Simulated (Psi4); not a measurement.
# CH3F3Si (methyltrifluorosilane): wB97M-V/6-31G(d) (spherical functions), part 2 of 2

Psi4 1.11.

### Step 3. The distorted shape, same level

The input, job.py:

```python
import psi4

psi4.set_memory('1600 MB')
psi4.set_num_threads(1)
psi4.core.set_output_file('psi4.out', False)

m = psi4.geometry("""
0 1
C     -1.821778     0.368259     0.015521
Si    -0.313678     0.692459    -0.964879
F      1.973400    -0.547200     0.179200
F     -0.447078     0.147959    -2.440879
F     -0.002478     2.236959    -1.066279
H     -2.018678    -0.704241     0.071021
H     -1.706778     0.750859     1.031621
H     -2.686278     0.854659    -0.440579
symmetry c1
""")

psi4.set_options(dict(puream=True, e_convergence=1e-09, d_convergence=1e-08, scf_type='pk', dft_radial_points=99, dft_spherical_points=590))

e, wfn = psi4.energy('wb97m-v/6-31G*', molecule=m, return_wfn=True)
print(f'wb97m-v/6-31G* energy: {e:.10f} Eh')
for k, v in sorted(psi4.core.scalar_variables().items()):
    print(f'{k:45s} {v:18.10f}')
```

Started as:

```bash
python job.py
```

psi4.out:

```text
=> Loading Basis Set <=

    Name: 6-31G*
    Role: ORBITAL
    Keyword: BASIS

         ---------------------------------------------------------
                                   SCF
                              RKS Reference
                        1 Threads,   1525 MiB Core
         ---------------------------------------------------------

  ==> Geometry <==

    Molecular point group: c1
    Full point group: C1

    Geometry (in Angstrom), charge = 0, multiplicity = 1:

       Center              X                  Y                   Z               Mass
    ------------   -----------------  -----------------  -----------------  -----------------
         C           -1.740290566438    -0.227907360591     0.909227633977    12.000000000000
         SI          -0.232190566438     0.096292639409    -0.071172366023    27.976926534650
         F            2.054887433562    -1.143366360591     1.072906633977    18.998403162730
         F           -0.365590566438    -0.448207360591    -1.547172366023    18.998403162730
         F            0.079009433562     1.640792639409    -0.172572366023    18.998403162730
         H           -1.937190566438    -1.300407360591     0.964727633977     1.007825032230
         H           -1.625290566438     0.154692639409     1.925327633977     1.007825032230
         H           -2.604790566438     0.258492639409     0.453127633977     1.007825032230

  Running in c1 symmetry.

  Rotational constants: A =      0.12453  B =      0.07431  C =      0.07128 [cm^-1]
  Rotational constants: A =   3733.38841  B =   2227.88744  C =   2137.02800 [MHz]
  Nuclear repulsion =  231.088403406330514

  Charge       = 0
  Multiplicity = 1
  Electrons    = 50
  Nalpha       = 25
  Nbeta        = 25

  ==> Algorithm <==

  SCF Algorithm Type is PK.
  DIIS enabled.
  MOM disabled.
  Fractional occupation disabled.
  Guess Type is SAD.
  Energy threshold   = 1.00e-09
  Density threshold  = 1.00e-08
  Integral threshold = 1.00e-12

  ==> Primary Basis <==

  Basis Set: 6-31G*
    Blend: 6-31G*
    Number of shells: 38
    Number of basis functions: 80
    Number of Cartesian functions: 85
    Spherical Harmonics?: true
    Max angular momentum: 2

  ==> DFT Potential <==

   => LibXC <=

    Version 7.1.2

   => Composite Functional: WB97M-V <=

    wB97M-V Hyb-GGA Exchange-Correlation Functional

    Deriv               =              1
    GGA                 =           TRUE
    Meta                =           TRUE

    Exchange Hybrid     =           TRUE
    MP2 Hybrid          =          FALSE

   => Exchange-Correlation Functionals <=

    1.0000   wB97M-V exchange-correlation functional

   => Exact (HF) Exchange <=

    0.8500            HF,LR [omega = 0.3000]
    0.1500               HF

   => LibXC Density Thresholds  <==

    XC_HYB_MGGA_XC_WB97M_V:  1.00E-13

   => VV10 Non-Local Parameters <=

    VV10 B              =     6.0000E+00
    VV10 C              =     1.0000E-02

   => Molecular Quadrature <=

    Radial Scheme          =       TREUTLER
    Pruning Scheme         =           NONE
    Nuclear Scheme         =       TREUTLER

    Blocking Scheme        =         OCTREE
    BS radius alpha        =              1
    Pruning alpha          =              1
    Radial Points          =             99
    Spherical Points       =            590
    Total Points           =         446663
    Total Blocks           =           3209
    Max Points             =            256
    Max Functions          =             77
    Weights Tolerance      =       1.00E-15

  ==> Integral Setup <==

  Using in-core PK algorithm.
   Calculation information:
      Number of atoms:                   8
      Number of AO shells:              38
      Number of primitives:             99
      Number of atomic orbitals:        85
      Number of basis functions:        80

      Integral cutoff                 1.00e-12
      Number of threads:                 1

  Performing in-core PK
  Using 15751260 doubles for integral storage.
  We computed 223467 shell quartets total.
  Whereas there are 274911 unique shell quartets.

  Computing range-separated integrals for PK
  We computed 223467 wK shell quartets total.
  Whereas there are 274911 wK unique shell quartets.

  ==> DiskJK: Disk-Based J/K Matrices <==

    J tasked:                  Yes
    K tasked:                  Yes
    wK tasked:                 Yes
    Omega:               3.000E-01
    Memory [MiB]:              312
    Schwarz Cutoff:          1E-12

  Cached 33.3% of DFT collocation blocks in 0.600 [GiB].

  Minimum eigenvalue in the overlap matrix is 2.0712893986E-02.
  Reciprocal condition number of the overlap matrix is 4.3939347869E-03.
    Using symmetric orthogonalization.

  ==> Pre-Iterations <==

  SCF Guess: Superposition of Atomic Densities via on-the-fly atomic UHF (no occupation information).

   -------------------------
    Irrep   Nso     Nmo
   -------------------------
     A         80      80
   -------------------------
    Total      80      80
   -------------------------

  ==> Iterations <==

                        Total Energy        Delta E     RMS |[F,P]|

   @RKS iter SAD:  -627.65839131232997   -6.27658e+02   0.00000e+00
   @RKS iter   1:  -628.51274727115208   -8.54356e-01   9.75755e-03 DIIS/ADIIS
   @RKS iter   2:  -627.80303381404053    7.09713e-01   1.90766e-02 DIIS/ADIIS
   @RKS iter   3:  -628.75969868372590   -9.56665e-01   3.47647e-03 DIIS/ADIIS
   @RKS iter   4:  -628.79306809148795   -3.33694e-02   1.16493e-03 DIIS/ADIIS
   @RKS iter   5:  -628.79537915160324   -2.31106e-03   5.22662e-04 DIIS/ADIIS
   @RKS iter   6:  -628.79589967893583   -5.20527e-04   2.79629e-04 DIIS/ADIIS
   @RKS iter   7:  -628.79608993207944   -1.90253e-04   5.47052e-05 DIIS
   @RKS iter   8:  -628.79609940787145   -9.47579e-06   5.84581e-06 DIIS
   @RKS iter   9:  -628.79609977847963   -3.70608e-07   1.68497e-06 DIIS
   @RKS iter  10:  -628.79609985081515   -7.23355e-08   8.17905e-07 DIIS
   @RKS iter  11:  -628.79609988489187   -3.40767e-08   3.99593e-07 DIIS
   @RKS iter  12:  -628.79609989482844   -9.93657e-09   1.23645e-07 DIIS
   @RKS iter  13:  -628.79609989507424   -2.45791e-10   6.86614e-08 DIIS
   @RKS iter  14:  -628.79609989509527   -2.10321e-11   1.88796e-08 DIIS
   @RKS iter  15:  -628.79609989509629   -1.02318e-12   3.08289e-09 DIIS
  Energy and wave function converged.

  ==> Post-Iterations <==

   Electrons on quadrature grid:
      Ntotal   =   50.0000015253 ; deviation = 1.525e-06

    Orbital Energies [Eh]
    ---------------------

    Doubly Occupied:

       1A    -66.577615     2A    -24.969691     3A    -24.969659
       4A    -24.771048     5A    -10.403638     6A     -5.600240
       7A     -3.916125     8A     -3.914879     9A     -3.911622
      10A     -1.387838    11A     -1.368310    12A     -1.109437
      13A     -0.890822    14A     -0.718985    15A     -0.653218
      16A     -0.624393    17A     -0.622387    18A     -0.591386
      19A     -0.577889    20A     -0.569219    21A     -0.556792
      22A     -0.522470    23A     -0.365188    24A     -0.362632
      25A     -0.362336

    Virtual:

      26A     -0.052185    27A      0.098435    28A      0.105495
      29A      0.126379    30A      0.189455    31A      0.192454
      32A      0.234231    33A      0.315583    34A      0.340645
      35A      0.373893    36A      0.374961    37A      0.562060
      38A      0.565703    39A      0.594016    40A      0.703470
      41A      0.768315    42A      0.776887    43A      0.908638
      44A      0.921728    45A      0.948450    46A      1.012007
      47A      1.031575    48A      1.198194    49A      1.314340
      50A      1.317775    51A      1.336260    52A      1.383766
      53A      1.399483    54A      1.400092    55A      1.462690
      56A      1.468385    57A      1.505459    58A      1.703803
      59A      1.714053    60A      1.772045    61A      1.800728
      62A      1.885414    63A      1.885693    64A      1.901436
      65A      1.908050    66A      1.923142    67A      1.933542
      68A      2.086564    69A      2.087847    70A      2.095125
      71A      2.097755    72A      2.103003    73A      2.103020
      74A      2.124657    75A      2.201272    76A      2.228576
      77A      2.282135    78A      2.336132    79A      2.917978
      80A      3.005753

    Final Occupation by Irrep:
              A
    DOCC [    25 ]
    NA   [    25 ]
    NB   [    25 ]

  @RKS Final Energy:  -628.79609989509629

   => Energetics <=

    Nuclear Repulsion Energy =            231.0884034063305137
    One-Electron Energy =               -1331.8185143961632093
    Two-Electron Energy =                 515.3863376519124131
    DFT Exchange-Correlation Energy =     -43.6604983702011964
    Empirical Dispersion Energy =           0.0000000000000000
    VV10 Nonlocal Energy =                  0.2081718130252142
    Total Energy =                       -628.7960998950962903

Computation Completed

Properties will be evaluated at   0.000000,   0.000000,   0.000000 [a0]

Properties computed using the SCF density matrix

 Multipole Moments:

 ------------------------------------------------------------------------------------
     Multipole            Electronic (a.u.)      Nuclear  (a.u.)        Total (a.u.)
 ------------------------------------------------------------------------------------

 L = 1.  Multiply by 2.5417464519 to convert [e a0] to [Debye]
 Dipole X            :          5.0507111           -7.4548303           -2.4041193
 Dipole Y            :          1.4976830           -0.8760752            0.6216078
 Dipole Z            :         -3.9094021            3.7427778           -0.1666244
 Magnitude           :                                                    2.4887646

 ------------------------------------------------------------------------------------

	total time  =        165 seconds =       2.75 minutes
```

Standard output:

```text
wb97m-v/6-31G* energy: -628.7960998951 Eh
CURRENT ENERGY                                   -628.7960998951
CURRENT REFERENCE ENERGY                         -628.7960998951
DD SOLVATION ENERGY                                 0.0000000000
DFT FUNCTIONAL TOTAL ENERGY                      -628.7960998951
DFT TOTAL ENERGY                                 -628.7960998951
DFT VV10 ENERGY                                     0.2081718130
DFT XC ENERGY                                     -43.6604983702
GRID ELECTRONS ALPHA                               25.0000007627
GRID ELECTRONS BETA                                25.0000007627
GRID ELECTRONS TOTAL                               50.0000015253
NUCLEAR REPULSION ENERGY                          231.0884034063
ONE-ELECTRON ENERGY                             -1331.8185143962
PCM POLARIZATION ENERGY                             0.0000000000
PE ENERGY                                           0.0000000000
SCF ITERATION ENERGY                             -628.7960998951
SCF ITERATIONS                                     15.0000000000
SCF TOTAL ENERGY                                 -628.7960998951
TWO-ELECTRON ENERGY                               515.3863376519
XC GRID RADIAL POINTS                              99.0000000000
XC GRID SPHERICAL POINTS                          590.0000000000
XC GRID TOTAL POINTS                           446663.0000000000
```

Run time: 2.8 min. Hardware: 1 thread of Intel Xeon at 2.70GHz, shared host; peak memory 0.99 GiB.

### Step 4. Summary of results

What follows sums up all 2 parts.

At wB97M-V/6-31G* (spherical functions):

```
                                                          quantity          value
                                         first shape: total energy  -629.00761 Eh
                                        first shape: dipole moment         2.29 D
                                          first shape: HOMO energy      -12.48 eV
                                          first shape: LUMO energy        3.52 eV
                                        first shape: HOMO–LUMO gap       16.00 eV
                                     distorted shape: total energy  -628.79610 Eh
                                    distorted shape: dipole moment         6.33 D
                                      distorted shape: HOMO energy       -9.86 eV
                                      distorted shape: LUMO energy       -1.42 eV
                                    distorted shape: HOMO–LUMO gap        8.44 eV
energy change with the Si2–F3 bond stretched from 1.579 to 2.842 Å       5.756 eV
```

**Reading.** With the Si2–F3 bond stretched from 1.579 to 2.842 Å the energy rises by 5.76 eV (133 kcal/mol). The first shape isn't relaxed at this level, so the change isn't measured from a minimum. A restricted reference can't describe the breaking bond well at this length.
